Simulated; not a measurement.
# LiBe4N3: what a guessed cell relaxes into, part 2 of 3

Where does this trial cell of LiBe4N3 go when cell and atoms are let free?

DFT PBE, scalar-relativistic, plane waves, PAW. Earlier steps stand in the parts before.

**4. Coarse relaxation**

input.yaml reads:

```yaml
crystal:
  lattice:
    - [3.59026777, 0.0, 0.0]
    - [0.0, 3.59026777, 0.0]
    - [0.0, 0.0, 6.70717932]
  atoms:
    - { symbol: Li, position: [0.0, 0.0, 0.0] }
    - { symbol: Be, position: [0.0, 0.5, 0.31760001] }
    - { symbol: Be, position: [0.5, 0.0, 0.31760001] }
    - { symbol: Be, position: [0.0, 0.5, 0.68239999] }
    - { symbol: Be, position: [0.5, 0.0, 0.68239999] }
    - { symbol: "N", position: [0.0, 0.0, 0.5] }
    - { symbol: "N", position: [0.5, 0.5, 0.1427] }
    - { symbol: "N", position: [0.5, 0.5, 0.8573] }
basis:
  ecutwfc: 420
kpoints:
  mp_grid: { grid: [6, 6, 4] }
hamiltonian:
  xc: pbe
scf:
  occupations: { method: gaussian, width: 0.1 }
  lower_state_search: "off"
output:
  forces: true
  stress: true
  eigenvalues: true
relax:
  adjacent_minimum: "off"
  f_tol: 0.04
  max_steps: 70
  cell: { stress_tol: 0.4 }
```

The run is started by

```bash
dft run input.yaml --threads 1 --pin off --max-ram 2048MiB --backend cpu --events-out ev --progress --plain --runs-dir out
```

The log of the run:

```text
Warning: RAYON_NUM_THREADS=1 ignored (pool sized by the plan → 1); use --threads N
Engine: dft, x86_64-unknown-linux-gnu
Pseudopotentials: kind: paw
Pseudopotential: Li, paw, valence charge 3, recommended cutoff 420 eV (normal), Li.paw
Pseudopotential: Be, paw, valence charge 2, recommended cutoff 420 eV (normal), Be.paw
Pseudopotential: N, paw, valence charge 5, recommended cutoff 420 eV (normal), N.paw
Functional definition: PBE
  parameter kappa = 0.804
  parameter beta = 0.06672455060314922
  exchange = pbe_x(kappa = kappa, mu = beta*pi^2/3)
  correlation = pbe_c(beta = beta)
Crystal: 8 atoms, lattice volume = 86.456 Å³
Basis set: ecut = 420 eV, 1659 PW (Γ), exchange–correlation on 48×48×90 points (8 copies of the dense FFT grid, shifted against one another)
Bands: 21, of which v1, the nominal top of the filled ones, is band 13 counted from 1 (12 counted from 0)
Symmetry: 16 space group operations
Space group: P4/mmm (ITA 123), of the structure as read, at distance tolerance 4.4e-5 Å
k-points: 30 of 144
Non-local potential: Li, projectors of the file, l = 0: 3, l = 1: 2, l = 2: 1
Non-local potential: Be, projectors of the file, l = 0: 2, l = 1: 2, l = 2: 1
Non-local potential: N, projectors of the file, l = 0: 2, l = 1: 2, l = 2: 1
PAW form: soft (Blöchl's): semilocal exchange-correlation on the pseudo side does not see the compensation charge
PAW one-centre angular grid: Li, 110 points (default); XC on 64 Gauss nodes
PAW one-centre angular grid: Be, 110 points (default); XC on 64 Gauss nodes
PAW one-centre angular grid: N, 110 points (default); XC on 64 Gauss nodes
Initial density: superposition of atomic densities (neutral atoms: chi_scale 0, normalization atom), corrected by the library's trained network
Initial wavefunctions: pseudopotential atomic-orbital guess
Functional: x = pbe(κ = 0.804, μ = 0.2195149727645171), c = pbe(β = 0.06672455060314922)
SCF iter   1: F=—  HF=-1724.539972 eV  |F-HF|=—  |Δ(HF+E_count)|=         —  Δρ=8.34e-3  dr2=6.72e-2  ethr=1.77e-3  ⟨swp⟩=5.6  Hψ=3266  notcnv=0  defer=7
preconditioner: auto → none  [insulator: Δε(μ)=0.181 eV  Ē_g=10.039 eV  σ=0.100 eV  W_gap=0.71  n_scr=16 (ndim 8)  ℏωp=19.6 eV  f_vac=0.000  D(μ)=0.38/eV (n_scr^D=0)  ε∞_Penn≈4.8]
SCF iter   2: F=—  HF=-1724.525648 eV  |F-HF|=—  |Δ(HF+E_count)|=   1.43e-2  Δρ=2.89e-3  dr2=7.20e-3  ethr=2.58e-4  ⟨swp⟩=1.0  Hψ=870  notcnv=0  defer=7
SCF iter   3: F=—  HF=-1724.524474 eV  |F-HF|=—  |Δ(HF+E_count)|=   1.17e-3  Δρ=4.61e-4  dr2=2.15e-4  ethr=2.77e-5  ⟨swp⟩=2.4  Hψ=809  notcnv=0  defer=7
SCF iter   4: F=—  HF=-1724.524484 eV  |F-HF|=—  |Δ(HF+E_count)|=   9.84e-6  Δρ=1.96e-4  dr2=4.27e-5  ethr=8.29e-7  ⟨swp⟩=2.0  Hψ=836  notcnv=0  defer=7
SCF iter   5: F=—  HF=-1724.524709 eV  |F-HF|=—  |Δ(HF+E_count)|=   2.25e-4  Δρ=5.41e-5  dr2=2.68e-6  ethr=1.64e-7  ⟨swp⟩=2.0  Hψ=816  notcnv=0  defer=7
SCF iter   6: F=—  HF=-1724.524710 eV  |F-HF|=—  |Δ(HF+E_count)|=   5.90e-7  Δρ=1.57e-5  dr2=1.43e-7  ethr=1.03e-8  ⟨swp⟩=2.6  Hψ=793  notcnv=0  defer=7
SCF iter   7: F=-1724.524710 eV  HF=-1724.524710 eV  |F-HF|=1.51e-9  |Δ(HF+E_count)|=   7.68e-8  Δρ=1.85e-6  dr2=1.27e-9  ethr=3.85e-10  ⟨swp⟩=7.3  Hψ=2152  notcnv=0
SCF 1 converged in 7 iterations: F = -1724.524710 eV  dr2 = 1.27e-9
relax step   1: F+E_penalty+E_count = -1724.52470981 eV  Δ(F+E_penalty+E_count) = +0.000e0 eV  max|allowed force component| = 5.265e0 eV/Å  Δτ_max = 0.0000 Å  P = -29.048 GPa  Ω = 86.456 Å³  (7 SCF iters, dr2 threshold 1.00e-7 eV, accepted)
Crystal: 8 atoms, lattice volume = 77.061 Å³
Basis set: ecut = 420 eV, 1499 PW (Γ), exchange–correlation on 48×48×90 points (8 copies of the dense FFT grid, shifted against one another)
Initial density: handed on by an earlier stage of this run
Initial wavefunctions: those handed on with the density
SCF iter   1: F=—  HF=-1728.098081 eV  |F-HF|=—  |Δ(HF+E_count)|=         —  Δρ=3.16e-2  dr2=1.23e0  ethr=3.10e-3  ⟨swp⟩=4.8  Hψ=2678  notcnv=0  defer=1
preconditioner: auto → none  [insulator: Δε(μ)=0.117 eV  Ē_g=11.142 eV  σ=0.100 eV  W_gap=0.58  n_scr=16 (ndim 8)  ℏωp=20.7 eV  f_vac=0.000  D(μ)=0.56/eV (n_scr^D=2)  ε∞_Penn≈4.5]
SCF iter   2: F=—  HF=-1727.921950 eV  |F-HF|=—  |Δ(HF+E_count)|=   1.76e-1  Δρ=6.88e-3  dr2=4.97e-2  ethr=3.10e-3  ⟨swp⟩=2.0  Hψ=1001  notcnv=0  defer=54
SCF iter   3: F=—  HF=-1727.910345 eV  |F-HF|=—  |Δ(HF+E_count)|=   1.16e-2  Δρ=2.87e-3  dr2=1.00e-2  ethr=1.91e-4  ⟨swp⟩=2.1  Hψ=822  notcnv=0  defer=69
SCF iter   4: F=—  HF=-1727.908903 eV  |F-HF|=—  |Δ(HF+E_count)|=   1.44e-3  Δρ=7.15e-4  dr2=2.50e-4  ethr=3.86e-5  ⟨swp⟩=2.3  Hψ=729  notcnv=0  defer=69
SCF iter   5: F=—  HF=-1727.908837 eV  |F-HF|=—  |Δ(HF+E_count)|=   6.58e-5  Δρ=1.46e-4  dr2=8.54e-6  ethr=9.61e-7  ⟨swp⟩=2.7  Hψ=907  notcnv=0  defer=69
SCF iter   6: F=-1727.908841 eV  HF=-1727.908840 eV  |F-HF|=1.82e-7  |Δ(HF+E_count)|=   3.43e-6  Δρ=2.45e-5  dr2=1.81e-7  ethr=3.08e-9  ⟨swp⟩=8.6  Hψ=3102  notcnv=0
SCF 2 converged in 6 iterations: F = -1727.908841 eV  dr2 = 1.81e-7
relax step   2: F+E_penalty+E_count = -1727.90884061 eV  Δ(F+E_penalty+E_count) = -3.384e0 eV  max|allowed force component| = 6.011e0 eV/Å  Δτ_max = 0.1133 Å  P = -28.104 GPa  Ω = 77.061 Å³  energy of the carried Pulay correction = +1.899e-2 eV  (6 SCF iters, dr2 threshold 8.00e-7 eV, accepted)
Crystal: 8 atoms, lattice volume = 70.094 Å³
Basis set: ecut = 420 eV, 1407 PW (Γ), exchange–correlation on 48×48×90 points (8 copies of the dense FFT grid, shifted against one another)
SCF iter   1: F=—  HF=-1731.795289 eV  |F-HF|=—  |Δ(HF+E_count)|=         —  Δρ=3.50e-2  dr2=1.08e0  ethr=3.10e-3  ⟨swp⟩=5.3  Hψ=2844  notcnv=0  defer=5
preconditioner: auto → none  [insulator: Δε(μ)=1.132 eV  Ē_g=12.372 eV  σ=0.100 eV  W_gap=1.00  n_scr=16 (ndim 8)  ℏωp=21.7 eV  f_vac=0.000  D(μ)=0.00/eV (n_scr^D=0)  ε∞_Penn≈4.1]
SCF iter   2: F=—  HF=-1731.572960 eV  |F-HF|=—  |Δ(HF+E_count)|=   2.22e-1  Δρ=8.33e-3  dr2=5.02e-2  ethr=3.10e-3  ⟨swp⟩=2.5  Hψ=1110  notcnv=0  defer=71
SCF iter   3: F=—  HF=-1731.561819 eV  |F-HF|=—  |Δ(HF+E_count)|=   1.11e-2  Δρ=2.77e-3  dr2=4.90e-3  ethr=1.93e-4  ⟨swp⟩=2.0  Hψ=755  notcnv=0  defer=84
SCF iter   4: F=—  HF=-1731.561381 eV  |F-HF|=—  |Δ(HF+E_count)|=   4.38e-4  Δρ=9.06e-4  dr2=6.33e-4  ethr=1.89e-5  ⟨swp⟩=2.0  Hψ=791  notcnv=0  defer=84
SCF iter   5: F=—  HF=-1731.560963 eV  |F-HF|=—  |Δ(HF+E_count)|=   4.18e-4  Δρ=1.51e-4  dr2=7.64e-6  ethr=2.43e-6  ⟨swp⟩=2.1  Hψ=815  notcnv=0  defer=84
SCF iter   6: F=-1731.560966 eV  HF=-1731.560966 eV  |F-HF|=1.76e-8  |Δ(HF+E_count)|=   2.75e-6  Δρ=1.86e-5  dr2=1.56e-7  ethr=3.08e-9  ⟨swp⟩=9.1  Hψ=3215  notcnv=0
SCF 3 converged in 6 iterations: F = -1731.560966 eV  dr2 = 1.56e-7
relax step   3: F+E_penalty+E_count = -1731.56096567 eV  Δ(F+E_penalty+E_count) = -3.652e0 eV  max|allowed force component| = 4.604e0 eV/Å  Δτ_max = 0.1754 Å  P = -24.429 GPa  Ω = 70.094 Å³  energy of the carried Pulay correction = +3.455e-2 eV  (6 SCF iters, dr2 threshold 8.00e-7 eV, accepted)
[... 10 lines left out ...]
relax step   4: F+E_penalty+E_count = -1733.79566481 eV  Δ(F+E_penalty+E_count) = -2.235e0 eV  max|allowed force component| = 9.685e-1 eV/Å  Δτ_max = 0.1950 Å  P = -7.852 GPa  Ω = 62.747 Å³  energy of the carried Pulay correction = +5.254e-2 eV  (6 SCF iters, dr2 threshold 8.00e-7 eV, accepted)
[... 11 lines left out ...]
relax step   5: F+E_penalty+E_count = -1734.21813382 eV  Δ(F+E_penalty+E_count) = -4.225e-1 eV  max|allowed force component| = 5.422e-1 eV/Å  Δτ_max = 0.1948 Å  P = +3.919 GPa  Ω = 62.374 Å³  energy of the carried Pulay correction = +5.350e-2 eV  (6 SCF iters, dr2 threshold 8.00e-7 eV, accepted)
[... 13 lines left out ...]
relax step   6: F+E_penalty+E_count = -1734.29637862 eV  Δ(F+E_penalty+E_count) = -7.824e-2 eV  max|allowed force component| = 1.032e-1 eV/Å  Δτ_max = 0.0409 Å  P = -1.412 GPa  Ω = 63.780 Å³  energy of the carried Pulay correction = +4.990e-2 eV  (6 SCF iters, dr2 threshold 8.00e-7 eV, accepted)
[... 12 lines left out ...]
relax step   7: F+E_penalty+E_count = -1734.30326443 eV  Δ(F+E_penalty+E_count) = -6.886e-3 eV  max|allowed force component| = 7.816e-2 eV/Å  Δτ_max = 0.0059 Å  P = -0.108 GPa  Ω = 63.158 Å³  energy of the carried Pulay correction = +5.149e-2 eV  (6 SCF iters, dr2 threshold 8.00e-7 eV, accepted)
[... 12 lines left out ...]
relax step   8: F+E_penalty+E_count = -1734.30325836 eV  Δ(F+E_penalty+E_count) = +6.071e-6 eV  max|allowed force component| = 7.485e-2 eV/Å  Δτ_max = 0.0041 Å  P = -0.378 GPa  Ω = 63.202 Å³  energy of the carried Pulay correction = +5.137e-2 eV  (6 SCF iters, dr2 threshold 3.82e-7 eV, accepted)
[... 12 lines left out ...]
relax step   9: F+E_penalty+E_count = -1734.30417883 eV  Δ(F+E_penalty+E_count) = -9.205e-4 eV  max|allowed force component| = 1.118e-3 eV/Å  Δτ_max = 0.0028 Å  P = +0.027 GPa  Ω = 63.040 Å³  energy of the carried Pulay correction = +5.179e-2 eV  (6 SCF iters, dr2 threshold 4.72e-7 eV, accepted)
Basis set: ecut = 420 eV, 1215 PW (Γ), exchange–correlation on 48×48×96 points (8 copies of the dense FFT grid, shifted against one another)
Initial wavefunctions: pseudopotential atomic-orbital guess (no wavefunctions were taken with the density)
iter 1 solved again at ethr=1.23e-6 eV; its pass at ethr=3.10e-3 eV (dr2=3.20e-4 eV) is discarded
SCF iter   1: F=—  HF=-1734.295997 eV  |F-HF|=—  |Δ(HF+E_count)|=         —  Δρ=4.89e-4  dr2=1.58e-5  ethr=1.23e-6  ⟨swp⟩=2.3  Hψ=4776  notcnv=0
preconditioner: auto → none  [insulator: Δε(μ)=1.972 eV  Ē_g=13.980 eV  σ=0.100 eV  W_gap=1.00  n_scr=16 (ndim 8)  ℏωp=22.9 eV  f_vac=0.000  D(μ)=0.00/eV (n_scr^D=0)  ε∞_Penn≈3.7]
SCF iter   2: F=—  HF=-1734.295975 eV  |F-HF|=—  |Δ(HF+E_count)|=   2.19e-5  Δρ=2.42e-4  dr2=3.51e-6  ethr=6.07e-8  ⟨swp⟩=2.5  Hψ=972  notcnv=0
SCF iter   3: F=—  HF=-1734.296000 eV  |F-HF|=—  |Δ(HF+E_count)|=   2.54e-5  Δρ=3.20e-5  dr2=4.65e-7  ethr=1.35e-8  ⟨swp⟩=2.0  Hψ=990  notcnv=0
SCF iter   4: F=—  HF=-1734.296001 eV  |F-HF|=—  |Δ(HF+E_count)|=   2.30e-7  Δρ=6.58e-6  dr2=2.02e-8  ethr=1.79e-9  ⟨swp⟩=2.0  Hψ=901  notcnv=0
iter 5 did not close the SCF: its close was put off for the readings that it lacked (scf_convergence_deferred on its scf_iter line)
SCF iter   5: F=-1734.296001 eV  HF=-1734.296001 eV  |F-HF|=1.37e-9  |Δ(HF+E_count)|=   1.09e-8  Δρ=2.01e-6  dr2=7.29e-10  ethr=7.77e-11  ⟨swp⟩=2.2  Hψ=875  notcnv=0
SCF iter   6: F=-1734.296001 eV  HF=-1734.296001 eV  |F-HF|=1.05e-11  |Δ(HF+E_count)|=   1.48e-9  Δρ=1.71e-7  dr2=5.44e-12  ethr=2.80e-12  ⟨swp⟩=2.0  Hψ=1904  notcnv=0
SCF 10 converged in 6 iterations: F = -1734.296001 eV  dr2 = 5.44e-12
relax step  10: F+E_penalty+E_count = -1734.29600061 eV  Δ(F+E_penalty+E_count) = +8.178e-3 eV  max|allowed force component| = 4.771e-4 eV/Å  Δτ_max = 0.0000 Å  P = -0.239 GPa  Ω = 63.040 Å³  stress off target by 3.48e-1 GPa  SCF on the basis re-selected at this cell (its energy is not comparable with the rows above)  (6 SCF iters)
basis re-selected at this cell: Δ(F+E_penalty+E_count) = +8.178e-3 eV, ΔP = -0.266 GPa vs the last step (what re-selecting the basis moved, of the pressure what is left beyond the Pulay correction that the steps carried, after the strain that the cell walked since its last selection, with what the two solves' SCF thresholds leave and, on support functions, any second-order correction that the steps lacked; it is no measure of the basis error at this ecutwfc). The dense FFT grid was sized anew with the basis: this SCF ran on 24×24×48 points, the steps before it on 24×24×45, so part of this shift can come from that change (see relax.cell in the input reference). This SCF's stress stands 3.48e-1 GPa from its target on what of the cell is left free (relax.cell.stress_tol is 4.00e-1 GPa) and its largest allowed force component is 4.77e-4 eV/Å (relax.f_tol is 4.00e-2 eV/Å): within both
SCF converged after 6 iterations
Free energy (F): -1734.296001 eV
Harris-Foulkes:  -1734.296001 eV  (|F-HF|=1.05e-11)
Internal energy: -1734.296001 eV  (E = F + TS)
E sigma→0 (E₀):  -1734.296001 eV
Fermi energy:    7.406240 eV
--- Per-component energies (eV) ---
  E_band       = -75.618101
  E_kinetic    = 507.726618
  E_local      = -911.190440  (includes V_loc(G=0)·N_el)
  E_nonlocal   = 121.518431
  E_hartree    = 307.014941
  E_xc         = -274.041309
  E_vxc        = -331.346672  (∫ρ·V_xc dr)
  E_paw        = -641.746713  (= ΣΔE_a)
  E_vpaw       = -76.356241  (= ΣTr[D̂ρ^β])
  E_aug_tail   = 0.000293  (compensation charges beyond the density's cutoff)
  E_ewald      = -843.577822
  E_smearing   = -0.000000  (= −TS)
  E_closure    = 0.000000  (closes the sum)
  Σ components = -1734.296001   (vs F -1734.296001, Δ=0.00e0)
--- Forces (eV/Å), atoms counted from 1 ---
  atom   1  Li    -0.00000000    -0.00000000     0.00000000
  atom   2  Be     0.00000000     0.00000000     0.00039962
  atom   3  Be     0.00000000     0.00000000     0.00039962
  atom   4  Be     0.00000000     0.00000000    -0.00039962
  atom   5  Be     0.00000000     0.00000000    -0.00039962
  atom   6  N      0.00000000    -0.00000000     0.00000000
  atom   7  N      0.00000000     0.00000000    -0.00047715
  atom   8  N      0.00000000     0.00000000     0.00047715
  max |Σ_I F_I| component: 1.11e-16 eV/Å
--- Stress (GPa, compression-positive) ---
       -0.347542       0.000000       0.000000
        0.000000      -0.347542       0.000000
        0.000000       0.000000      -0.021262
  P = ⅓ Tr σ = -0.2388 GPa (-2.388 kbar)
--- Band table (eV; the first three rows and the last of 30) ---
  k-point 0: bands = ["-39.4387", "-10.3663", "-8.0620", "-7.0575", "1.5638", "1.6804", "1.6804", "3.3284", "3.4905", "3.4905", "5.5759", "5.5915", "5.5915", "10.0580", "10.9478", "12.0432", "12.8526", "15.6891", "16.1424", "16.1424", "16.3714"]
  k-point 1: bands = ["-39.4387", "-10.3608", "-8.1111", "-7.0012", "1.4216", "1.6886", "1.6886", "3.4636", "3.4636", "3.6729", "5.1977", "5.6181", "5.6181", "10.2924", "11.2518", "12.0886", "12.8590", "15.0606", "16.0693", "16.0693", "16.2875"]
  k-point 2: bands = ["-39.4387", "-10.3553", "-8.1562", "-6.9490", "1.3011", "1.6972", "1.6972", "3.4369", "3.4369", "4.3036", "4.5322", "5.6442", "5.6442", "10.3706", "11.9988", "12.0403", "12.8652", "14.2116", "16.0020", "16.0020", "16.2168"]
  k-point 29: bands = ["-39.4247", "-8.1770", "-7.3021", "-7.1381", "-0.0240", "-0.0240", "0.4730", "2.1350", "2.1350", "3.0625", "3.0625", "4.2831", "4.7192", "8.3893", "11.8801", "13.0366", "13.0366", "13.5454", "17.1889", "17.1889", "18.4726"]
--- Relaxed structure (9 steps of the walk, 9 accepted, 1 SCFs on fresh bases) ---
  F+E_penalty+E_count = -1734.29600061 eV   max|allowed force component| = 4.771e-4 eV/Å   (the final SCF, on the basis selected at the relaxed cell)
  cell:  # Å, volume = 63.0396 Å³
    - [2.994666077710301, 3.6943775553696706e-33, 0.0]
    - [3.6943775553696706e-33, 2.994666077710301, 0.0]
    - [0.0, 0.0, 7.0293740218808765]
  atoms:
    - { symbol: Li, position: [9.625893144503606e-36, 4.773657212478318e-36, 2.263072103877649e-19] }
    - { symbol: Be, position: [3.4875855025596083e-35, 0.49999999999999994, 0.3384343008047401] }
    - { symbol: Be, position: [0.49999999999999994, 6.24045997735505e-36, 0.33843430080474013] }
    - { symbol: Be, position: [3.5294941529846573e-35, 0.49999999999999994, 0.6615656991952595] }
    - { symbol: Be, position: [0.49999999999999994, 3.306854447601537e-36, 0.6615656991952595] }
    - { symbol: N, position: [5.120713223810762e-36, -5.9130486459093584e-36, 0.49999999999999994] }
    - { symbol: N, position: [0.49999999999999994, 0.49999999999999994, 0.23630089710028365] }
    - { symbol: N, position: [0.49999999999999994, 0.49999999999999994, 0.7636991028997161] }
```

Run time: 20 s. Hardware: 1 thread of Intel Xeon 6975P-C (Granite Rapids), shared host; peak memory 0.39 GiB.

Relaxation path:

| step | E - E(step 1) (eV/cell) | largest force component (eV/Å) | pressure (GPa) | volume (Å³) |
| --- | --- | --- | --- | --- |
| 1 | 0.0000 | 5.2648 | -29.05 | 86.46 |
| 2 | -3.3841 | 6.0113 | -28.10 | 77.06 |
| 3 | -7.0363 | 4.6037 | -24.43 | 70.09 |
| 4 | -9.2710 | 0.9685 | -7.85 | 62.75 |
| 5 | -9.6934 | 0.5422 | 3.92 | 62.37 |
| 6 | -9.7717 | 0.1032 | -1.41 | 63.78 |
| 7 | -9.7786 | 0.0782 | -0.11 | 63.16 |
| 8 | -9.7785 | 0.0749 | -0.38 | 63.20 |
| 9 | -9.7795 | 0.0011 | 0.03 | 63.04 |
| 10 | -9.7713 | 0.0005 | -0.24 | 63.04 |

Step 1 is the start. Step 10 repeats the geometry before it on a plane-wave basis chosen anew for that cell, so its energy need not be comparable with the rows above.

|  | before | after | change |
| --- | --- | --- | --- |
| a (Å) | 3.590 | 2.995 | -16.6 % |
| b (Å) | 3.590 | 2.995 | -16.6 % |
| c (Å) | 6.707 | 7.029 | +4.8 % |
| volume (Å³/atom) | 10.81 | 7.88 | -27.1 % |
| shortest distance (Å) | 1.914 | 1.661 | -13.3 % |
| space group (0.01 Å) | P4/mmm | P4/mmm | same |

The run keeps the 16 symmetry operations of the start, so it could not have lowered the symmetry.

(Continued in part 3 of 3.)
